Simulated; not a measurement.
# AcCuO2 (NaFeO2 type): response to moved atoms and strain

Aim: move atoms of AcCuO2 (NaFeO2 type) or strain its cell, and read the forces, the stress and the rise in energy. The cell was built by placing the elements on the sites of a structure type; the runs don't test whether it is the stable form.

Computed with an electronic-structure code (DFT PBE, scalar-relativistic, plane waves, PAW, unless a step's input says otherwise).

4 further runs of the same task are left out: 4 that didn't finish.

## Step 1: The system as given

Symmetry: R-3m, No. 166, trigonal system. The conventional cell has a = 3.869 Å, b = 3.869 Å, c = 13.885 Å, α = 90.00°, β = 90.00°, γ = 120.00°. Cu (site symmetry -3m) is surrounded by 6 O at 2.49 Å. Ac (site symmetry -3m) is surrounded by 6 O at 2.55 Å. O (site symmetry 3m) has 3 Cu at 2.49 Å and 3 Ac at 2.55 Å as nearest neighbours.

Structure file:

```
Cu Ac O
1.0
     1.93445    1.11686    4.62839
    -1.93445    1.11686    4.62839
     0.00000   -2.23371    4.62839
Cu Ac O
1 1 2
Direct
  0.50000 0.50000 0.50000
  0.00000 0.00000 0.00000
  0.24525 0.24525 0.24525
  0.75475 0.75475 0.75475
```

An earlier run at PBE left this cell at 14.999 Å³/atom and -0.02 GPa (10×10×10 mesh).

The changes: atom 1 (Cu) moved 0.12 Å along y; atom 2 (Ac) moved 0.12 Å along y; strain e2 = +0.03, atoms carried along; strain e4 = +0.02, atoms carried along; all atoms moved at random (σ = 0.15 Å), cell strained at random (1 %).

## Step 2: Atom 1 (Cu) moved 0.12 Å along y

Input file input.yaml:

```yaml
crystal:
  lattice:
    - [1.9344531351, 1.1168570383, 4.6283856601]
    - [-1.9344531351, 1.1168570383, 4.6283856601]
    - [0.0, -2.2337140766, 4.6283856601]
  atoms:
    - { symbol: Cu, position: [0.5179073949, 0.5179073949, 0.4641852103] }
    - { symbol: Ac, position: [0.0, 0.0, 0.0] }
    - { symbol: O, position: [0.2452542731, 0.2452542731, 0.2452542731] }
    - { symbol: O, position: [0.7547457269, 0.7547457269, 0.7547457269] }
basis:
  ecutwfc: 600
  ecutrho_ratio: 5
kpoints:
  mp_grid: { grid: [10, 10, 10] }
hamiltonian:
  xc: pbe
scf:
  occupations: { method: gaussian, width: 0.05 }
output:
  forces: true
  stress: true
  eigenvalues: true
  write_density: true
  write_potential: true
  elf: true
  volumetric_format: npy
```

Launch:

```
dft run input.yaml --threads 2 --pin off --max-ram 3072MiB --backend cpu --events-out ev --progress --plain --runs-dir out
```

What it wrote (excerpt; [...] marks lines left out):

```text
Warning: RAYON_NUM_THREADS=2 ignored (pool sized by the plan → 2); use --threads N
[...]
Pseudopotentials: kind: paw
Pseudopotential: Cu, paw, valence charge 19, recommended cutoff 420 eV (normal), Cu.paw
Pseudopotential: Ac, paw, valence charge 21, recommended cutoff 590 eV (normal), Ac.paw
Pseudopotential: O, paw, valence charge 6, recommended cutoff 420 eV (normal), O.paw
Functional definition: PBE
[...]
Crystal: 4 atoms, lattice volume = 59.998 Å³
Basis set: ecut = 600 eV, 2011 PW (Γ), exchange–correlation on 96×96×96 points (8 copies of the dense FFT grid, shifted against one another)
Bands: 32, of which v1, the nominal top of the filled ones, is band 26 counted from 1 (25 counted from 0)
Symmetry: 2 space group operations
Space group: Cm (ITA 8), of the structure as read, at distance tolerance 3.9e-5 Å
k-points: 282 of 1000 (time reversal used)
[...]
SCF iter   1: F=—  HF=-23800.471461 eV  |F-HF|=—  |Δ(HF+E_count)|=         —  Δρ=1.74e-1  dr2=2.17e1  ethr=3.10e-3  ⟨swp⟩=11.4  Hψ=53390  notcnv=0
[...]
SCF iter  10: F=-23796.875413 eV  HF=-23796.875413 eV  |F-HF|=2.73e-10  |Δ(HF+E_count)|=   8.36e-8  Δρ=4.43e-6  dr2=1.10e-8  ethr=1.92e-10  ⟨swp⟩=8.5  Hψ=56642  notcnv=0
[...]
SCF converged after 10 iterations
Free energy (F): -23796.875413 eV
[...]
E sigma→0 (E₀):  -23796.875413 eV
Fermi energy:    13.798128 eV
[...]
--- Forces (eV/Å), atoms counted from 1 ---
  atom   1  Cu     0.00000000     0.15642432     0.00004084
  atom   2  Ac     0.00000000     0.13153925     0.00184256
  atom   3  O      0.00000000    -0.14077293     0.00272306
  atom   4  O      0.00000000    -0.14717958    -0.00460799
[...]
--- Stress (GPa, compression-positive) ---
        0.047290       0.000000       0.000000
        0.000000       0.142977       0.136410
        0.000000       0.136411       0.089971
  P = ⅓ Tr σ = 0.0934 GPa (0.934 kbar)
--- Band table (eV; the first three rows and the last of 282) ---
[...]
```

It took 48 s on 2 threads of Intel Xeon Platinum 8559C (Emerald Rapids), shared host; peak memory 1.1 GiB.

Read off: volume 14.999 Å³/atom, pressure 0.09 GPa, mesh gap 0.55 eV.

Forces on the atoms, as numbers:

```csv
atom,x (eV/Å),y (eV/Å),z (eV/Å)
Cu1,0.000,0.156,0.000
Ac2,0.000,0.132,0.002
O3,0.000,-0.141,0.003
O4,0.000,-0.147,-0.005
```

The maps below are laid out on this run's own conventional cell (a, b, c = 6.701, 3.869, 5.139 Å).

Density in a lattice plane of the grid's cell (edges 6.70 and 5.14 Å, at 0.000 of the third edge), which holds Cu and Ac and O.

Ten even steps from ' ' (0.03 e/Å³) to '@' (61.25 e/Å³):
```
::..                                        ....
                                                
                                                
            ..                                  
                                                
                                                
                        --==::                  
                      --@@%%::                  
                      ::++::                    
                                                
                                                
                                    ..          
                                                
                                                
::....                                        ..
##..                                          ..
```
Columns run along the first of these edges and rows up along the second, over one cell in 24 and 16 even steps from the bottom left corner. Atoms in the plane (fractional): Cu at (0.52, 0.50), Ac at (0.00, 0.00), O at (0.25, 0.74), O at (0.75, 0.26).

ELF in the same plane.

Values, 10 rows by 12 columns:
```
0.29 0.63 0.22 0.71 0.77 0.42 0.07 0.06 0.07 0.13 0.71 0.42
0.66 0.19 0.72 0.65 0.81 0.52 0.11 0.14 0.12 0.13 0.60 0.73
0.10 0.44 0.77 0.50 0.80 0.21 0.15 0.19 0.16 0.09 0.18 0.29
0.06 0.52 0.81 0.80 0.37 0.11 0.32 0.35 0.16 0.09 0.05 0.04
0.05 0.22 0.45 0.24 0.08 0.22 0.91 0.46 0.11 0.21 0.44 0.22
0.06 0.04 0.04 0.05 0.11 0.24 0.42 0.16 0.29 0.78 0.82 0.53
0.10 0.29 0.19 0.06 0.13 0.18 0.16 0.17 0.79 0.50 0.78 0.44
0.66 0.73 0.62 0.12 0.10 0.14 0.12 0.49 0.80 0.65 0.72 0.18
0.29 0.42 0.71 0.13 0.07 0.07 0.07 0.42 0.77 0.71 0.22 0.63
0.01 0.39 0.56 0.13 0.35 0.16 0.05 0.16 0.35 0.13 0.57 0.39
```
Columns run along the first of these edges and rows up along the second, over one cell in 12 and 10 even steps from the bottom left corner. Atoms in the plane (fractional): Cu at (0.52, 0.50), Ac at (0.00, 0.00), O at (0.25, 0.74), O at (0.75, 0.26).

Both are smooth fields of the valence electrons: close to the nuclei they are not physical.

Outside the cores ELF peaks at 0.83 in the shell around O, 0.6 Å from O.

## Step 3: Atom 2 (Ac) moved 0.12 Å along y

input.yaml: that of step 2 with these lines changed.

```diff
@@ -6,4 +6,4 @@
   atoms:
-    - { symbol: Cu, position: [0.5179073949, 0.5179073949, 0.4641852103] }
-    - { symbol: Ac, position: [0.0, 0.0, 0.0] }
+    - { symbol: Cu, position: [0.5, 0.5, 0.5] }
+    - { symbol: Ac, position: [0.0179073949, 0.0179073949, -0.0358147897] }
     - { symbol: O, position: [0.2452542731, 0.2452542731, 0.2452542731] }
@@ -23,5 +23 @@
   eigenvalues: true
-  write_density: true
-  write_potential: true
-  elf: true
-  volumetric_format: npy
```

Launch:

```
dft run input.yaml --threads 2 --pin off --max-ram 3072MiB --backend cpu --events-out ev --progress --plain --runs-dir out
```

What it wrote (excerpt; [...] marks lines left out):

```text
Warning: RAYON_NUM_THREADS=2 ignored (pool sized by the plan → 2); use --threads N
[...]
[... 5 set-up lines as earlier in the session ...]
[...]
Crystal: 4 atoms, lattice volume = 59.998 Å³
Basis set: ecut = 600 eV, 2011 PW (Γ), exchange–correlation on 96×96×96 points (8 copies of the dense FFT grid, shifted against one another)
Bands: 32, of which v1, the nominal top of the filled ones, is band 26 counted from 1 (25 counted from 0)
[... 2 set-up lines as earlier in the session ...]
k-points: 282 of 1000 (time reversal used)
[...]
SCF iter   1: F=—  HF=-23800.402422 eV  |F-HF|=—  |Δ(HF+E_count)|=         —  Δρ=1.72e-1  dr2=2.11e1  ethr=3.10e-3  ⟨swp⟩=11.0  Hψ=52714  notcnv=0
[...]
SCF iter   9: F=-23796.820194 eV  HF=-23796.820194 eV  |F-HF|=3.87e-8  |Δ(HF+E_count)|=   6.77e-7  Δρ=1.50e-5  dr2=9.28e-8  ethr=1.92e-10  ⟨swp⟩=12.9  Hψ=50898  notcnv=0
[...]
SCF converged after 9 iterations
Free energy (F): -23796.820194 eV
[...]
E sigma→0 (E₀):  -23796.820194 eV
Fermi energy:    13.795295 eV
[...]
--- Forces (eV/Å), atoms counted from 1 ---
  atom   1  Cu     0.00000000     0.13089728     0.00001267
  atom   2  Ac     0.00000000    -0.76686795     0.00950761
  atom   3  O      0.00000000     0.36909032    -0.06035579
  atom   4  O      0.00000000     0.26683481     0.05082783
[...]
--- Stress (GPa, compression-positive) ---
        0.381105       0.000000       0.000000
        0.000000       0.632389      -0.204553
        0.000000      -0.204549       0.570642
  P = ⅓ Tr σ = 0.5280 GPa (5.280 kbar)
--- Band table (eV; the first three rows and the last of 282) ---
[...]
```

Wall time 34 s (2 threads of Intel Xeon Platinum 8559C (Emerald Rapids), shared host); peak memory 1.1 GiB.

In short: volume 14.999 Å³/atom, pressure 0.53 GPa, gap on the mesh 0.55 eV.

Forces on the atoms, as numbers:

```csv
atom,x (eV/Å),y (eV/Å),z (eV/Å)
Cu1,0.000,0.131,0.000
Ac2,0.000,-0.767,0.010
O3,0.000,0.369,-0.060
O4,0.000,0.267,0.051
```

## Step 4: Strain e2 = +0.03, atoms carried along

Input file input.yaml:

```yaml
crystal:
  lattice:
    - [1.9344531351, 1.1503627494, 4.6283856601]
    - [-1.9344531351, 1.1503627494, 4.6283856601]
    - [0.0, -2.3007254989, 4.6283856601]
  atoms:
    - { symbol: Cu, position: [0.5, 0.5, 0.5] }
    - { symbol: Ac, position: [0.0, 0.0, 0.0] }
    - { symbol: O, position: [0.2452542731, 0.2452542731, 0.2452542731] }
    - { symbol: O, position: [0.7547457269, 0.7547457269, 0.7547457269] }
basis:
  ecutwfc: 600
  ecutrho_ratio: 5
kpoints:
  mp_grid: { grid: [10, 10, 10] }
hamiltonian:
  xc: pbe
scf:
  occupations: { method: gaussian, width: 0.05 }
output:
  forces: true
  stress: true
  eigenvalues: true
```

Launch:

```
dft run input.yaml --threads 2 --pin off --max-ram 3072MiB --backend cpu --events-out ev --progress --plain --runs-dir out
```

What it wrote (excerpt; [...] marks lines left out):

```text
Warning: RAYON_NUM_THREADS=2 ignored (pool sized by the plan → 2); use --threads N
[...]
[... 5 set-up lines as earlier in the session ...]
[...]
Crystal: 4 atoms, lattice volume = 61.798 Å³
Basis set: ecut = 600 eV, 2045 PW (Γ), exchange–correlation on 96×96×96 points (8 copies of the dense FFT grid, shifted against one another)
Bands: 32, of which v1, the nominal top of the filled ones, is band 26 counted from 1 (25 counted from 0)
Symmetry: 4 space group operations
Space group: C2/m (ITA 12), of the structure as read, at distance tolerance 4.0e-5 Å
k-points: 282 of 1000
[...]
SCF iter   1: F=—  HF=-23800.278545 eV  |F-HF|=—  |Δ(HF+E_count)|=         —  Δρ=1.65e-1  dr2=1.98e1  ethr=3.10e-3  ⟨swp⟩=11.1  Hψ=52792  notcnv=0
[...]
SCF iter  10: F=-23796.834625 eV  HF=-23796.834625 eV  |F-HF|=2.26e-10  |Δ(HF+E_count)|=   7.58e-8  Δρ=4.24e-6  dr2=1.02e-8  ethr=1.92e-10  ⟨swp⟩=4.0  Hψ=29330  notcnv=0
[...]
SCF converged after 10 iterations
Free energy (F): -23796.834625 eV
[...]
E sigma→0 (E₀):  -23796.834625 eV
Fermi energy:    13.225782 eV
[...]
--- Forces (eV/Å), atoms counted from 1 ---
  atom   1  Cu     0.00000000     0.00000000    -0.00000000
  atom   2  Ac     0.00000000     0.00000000     0.00000000
  atom   3  O      0.00000000    -0.18263222     0.13368103
  atom   4  O      0.00000000     0.18263222    -0.13368103
[...]
--- Stress (GPa, compression-positive) ---
       -2.943148      -0.000000      -0.000000
       -0.000000      -5.378408      -0.879968
       -0.000000      -0.879966      -2.453525
  P = ⅓ Tr σ = -3.5917 GPa (-35.917 kbar)
--- Band table (eV; the first three rows and the last of 282) ---
[...]
```

Wall time 21 s (2 threads of Intel Xeon Platinum 8559C (Emerald Rapids), shared host); peak memory 1.1 GiB.

Read off: volume 15.449 Å³/atom, pressure -3.59 GPa, gap on the mesh 0.41 eV.

Forces on the atoms, as numbers:

```csv
atom,x (eV/Å),y (eV/Å),z (eV/Å)
O3,0.000,-0.183,0.134
O4,0.000,0.183,-0.134
```

## Step 5: Strain e4 = +0.02, atoms carried along

input.yaml: that of step 4 with these lines changed.

```diff
@@ -2,5 +2,5 @@
   lattice:
-    - [1.9344531351, 1.1503627494, 4.6283856601]
-    - [-1.9344531351, 1.1503627494, 4.6283856601]
-    - [0.0, -2.3007254989, 4.6283856601]
+    - [1.9344531351, 1.1631408949, 4.6395542305]
+    - [-1.9344531351, 1.1631408949, 4.6395542305]
+    - [0.0, -2.18743022, 4.6060485193]
   atoms:
```

Launch:

```
dft run input.yaml --threads 2 --pin off --max-ram 3072MiB --backend cpu --events-out ev --progress --plain --runs-dir out
```

What it wrote (excerpt; [...] marks lines left out):

```text
Warning: RAYON_NUM_THREADS=2 ignored (pool sized by the plan → 2); use --threads N
[...]
[... 5 set-up lines as earlier in the session ...]
[...]
Crystal: 4 atoms, lattice volume = 59.992 Å³
Basis set: ecut = 600 eV, 2011 PW (Γ), exchange–correlation on 96×96×96 points (8 copies of the dense FFT grid, shifted against one another)
Bands: 32, of which v1, the nominal top of the filled ones, is band 26 counted from 1 (25 counted from 0)
[... 1 set-up line as earlier in the session ...]
Space group: C2/m (ITA 12), of the structure as read, at distance tolerance 3.9e-5 Å
k-points: 282 of 1000
[...]
SCF iter   1: F=—  HF=-23800.429493 eV  |F-HF|=—  |Δ(HF+E_count)|=         —  Δρ=1.72e-1  dr2=2.11e1  ethr=3.10e-3  ⟨swp⟩=11.3  Hψ=53039  notcnv=0
[...]
SCF iter  10: F=-23796.862360 eV  HF=-23796.862360 eV  |F-HF|=3.42e-10  |Δ(HF+E_count)|=   7.52e-8  Δρ=4.19e-6  dr2=9.62e-9  ethr=1.92e-10  ⟨swp⟩=4.0  Hψ=29261  notcnv=0
[...]
SCF converged after 10 iterations
Free energy (F): -23796.862360 eV
[...]
E sigma→0 (E₀):  -23796.862360 eV
Fermi energy:    13.817943 eV
[...]
--- Forces (eV/Å), atoms counted from 1 ---
  atom   1  Cu     0.00000000     0.00000000     0.00000000
  atom   2  Ac     0.00000000    -0.00000000     0.00000000
  atom   3  O      0.00000000     0.12283260     0.00363303
  atom   4  O      0.00000000    -0.12283260    -0.00363303
[...]
--- Stress (GPa, compression-positive) ---
        0.524761      -0.000000      -0.000000
       -0.000000      -0.465649      -0.899365
       -0.000000      -0.899365       0.000696
  P = ⅓ Tr σ = 0.0199 GPa (0.199 kbar)
--- Band table (eV; the first three rows and the last of 282) ---
[...]
```

Run time: 22 s. Hardware: 2 threads of Intel Xeon Platinum 8559C (Emerald Rapids), shared host; peak memory 1.1 GiB.

In short: volume 14.998 Å³/atom, pressure 0.02 GPa, mesh gap 0.52 eV.

Forces on the atoms, as numbers:

```csv
atom,x (eV/Å),y (eV/Å),z (eV/Å)
O3,0.000,0.123,0.004
O4,0.000,-0.123,-0.004
```

## Step 6: All atoms moved at random (σ = 0.15 Å), cell strained at random (1 %)

Input file input.yaml:

```yaml
crystal:
  lattice:
    - [1.9514807212, 1.1341492721, 4.6398399336]
    - [-1.9784189556, 1.1606173336, 4.6447119803]
    - [0.0094528965, -2.2122774283, 4.6223708269]
  atoms:
    - { symbol: Cu, position: [0.4935769157, 0.5028139406, 0.5461172002] }
    - { symbol: Ac, position: [0.0475363258, -0.023574413, -0.0110704019] }
    - { symbol: O, position: [0.2091488815, 0.2433727725, 0.2346610893] }
    - { symbol: O, position: [0.7497378769, 0.7773877, 0.7302921125] }
basis:
  ecutwfc: 600
  ecutrho_ratio: 5
kpoints:
  mp_grid: { grid: [10, 10, 10] }
hamiltonian:
  xc: pbe
scf:
  occupations: { method: gaussian, width: 0.05 }
output:
  forces: true
  stress: true
  eigenvalues: true
```

Launch:

```
dft run input.yaml --threads 2 --pin off --max-ram 3072MiB --backend cpu --events-out ev --progress --plain --runs-dir out
```

What it wrote (excerpt; [...] marks lines left out):

```text
Warning: RAYON_NUM_THREADS=2 ignored (pool sized by the plan → 2); use --threads N
[...]
[... 5 set-up lines as earlier in the session ...]
[...]
Crystal: 4 atoms, lattice volume = 61.200 Å³
Basis set: ecut = 600 eV, 2031 PW (Γ), exchange–correlation on 96×96×96 points (8 copies of the dense FFT grid, shifted against one another)
Bands: 32, of which v1, the nominal top of the filled ones, is band 26 counted from 1 (25 counted from 0)
Symmetry: 1 space group operations
Space group: P1 (ITA 1), of the structure as read, at distance tolerance 3.9e-5 Å
k-points: 504 of 1000 (time reversal used)
[...]
SCF iter   1: F=—  HF=-23800.746904 eV  |F-HF|=—  |Δ(HF+E_count)|=         —  Δρ=2.01e-1  dr2=2.86e1  ethr=3.10e-3  ⟨swp⟩=10.7  Hψ=93336  notcnv=0
[...]
SCF iter  11: F=-23796.671258 eV  HF=-23796.671258 eV  |F-HF|=1.22e-9  |Δ(HF+E_count)|=   2.46e-9  Δρ=3.23e-6  dr2=5.95e-9  ethr=2.76e-11  ⟨swp⟩=3.9  Hψ=46239  notcnv=0
[...]
SCF converged after 11 iterations
Free energy (F): -23796.671258 eV
[...]
E sigma→0 (E₀):  -23796.671258 eV
Fermi energy:    13.497672 eV
[...]
--- Forces (eV/Å), atoms counted from 1 ---
  atom   1  Cu     0.35172592    -0.09361852    -0.24830481
  atom   2  Ac    -0.89782357    -0.22581987     0.17752943
  atom   3  O      0.00242720     0.37007516     0.64220396
  atom   4  O      0.54366080    -0.05064317    -0.57139947
[...]
--- Stress (GPa, compression-positive) ---
       -3.125726       1.292861       0.138165
        1.292861      -1.475172      -0.580046
        0.138166      -0.580046      -2.476080
  P = ⅓ Tr σ = -2.3590 GPa (-23.590 kbar)
--- Band table (eV; the first three rows and the last of 504) ---
[...]
```

It took 58 s on 2 threads of Intel Xeon Platinum 8559C (Emerald Rapids), shared host; peak memory 1.5 GiB.

Read off: volume 15.300 Å³/atom, pressure -2.36 GPa, mesh gap 0.38 eV.

Forces on the atoms, as numbers:

```csv
atom,x (eV/Å),y (eV/Å),z (eV/Å)
Cu1,0.352,-0.094,-0.248
Ac2,-0.898,-0.226,0.178
O3,0.002,0.370,0.642
O4,0.544,-0.051,-0.571
```

## Step 7: Results

| change | change of free energy (meV/atom) | largest force (eV/Å) | largest change of stress (GPa) |
| --- | --- | --- | --- |
| atom 1 (Cu) moved 0.12 Å along y | -2.42 | 0.156 | 0.15 |
| atom 2 (Ac) moved 0.12 Å along y | 11.39 | 0.767 | 0.64 |
| strain e2 = +0.03, atoms carried along | 7.78 | 0.226 | 5.38 |
| strain e4 = +0.02, atoms carried along | 0.84 | 0.123 | 0.90 |
| all atoms moved at random (σ = 0.15 Å), cell strained at random (1 %) | 48.62 | 0.943 | 3.12 |

Moving atom 1 by 0.12 Å meets a driving force of 0.156 eV/Å along the move, a force constant of about -1.3 eV/Å². Moving atom 2 by 0.12 Å meets a restoring force of 0.767 eV/Å along the move, a force constant of about 6.4 eV/Å². The strain e2 = +0.03 changes that stress component by -5.38 GPa (compression positive), a ratio of 179 GPa; that is a secant over a finite strain with the atoms carried along, not the elastic constant. The strain e4 = +0.02 changes that stress component by -0.90 GPa (compression positive), a ratio of 45 GPa; that is a secant over a finite strain with the atoms carried along, not the elastic constant. A distortion lowers the energy, so the starting cell or its electronic state is no minimum. Spin–orbit coupling is left out, though the cell holds Ac; in elements this heavy it can shift levels and gaps by tenths of an eV. No dispersion term is included, so distances between weakly bound layers or units are the least certain numbers.
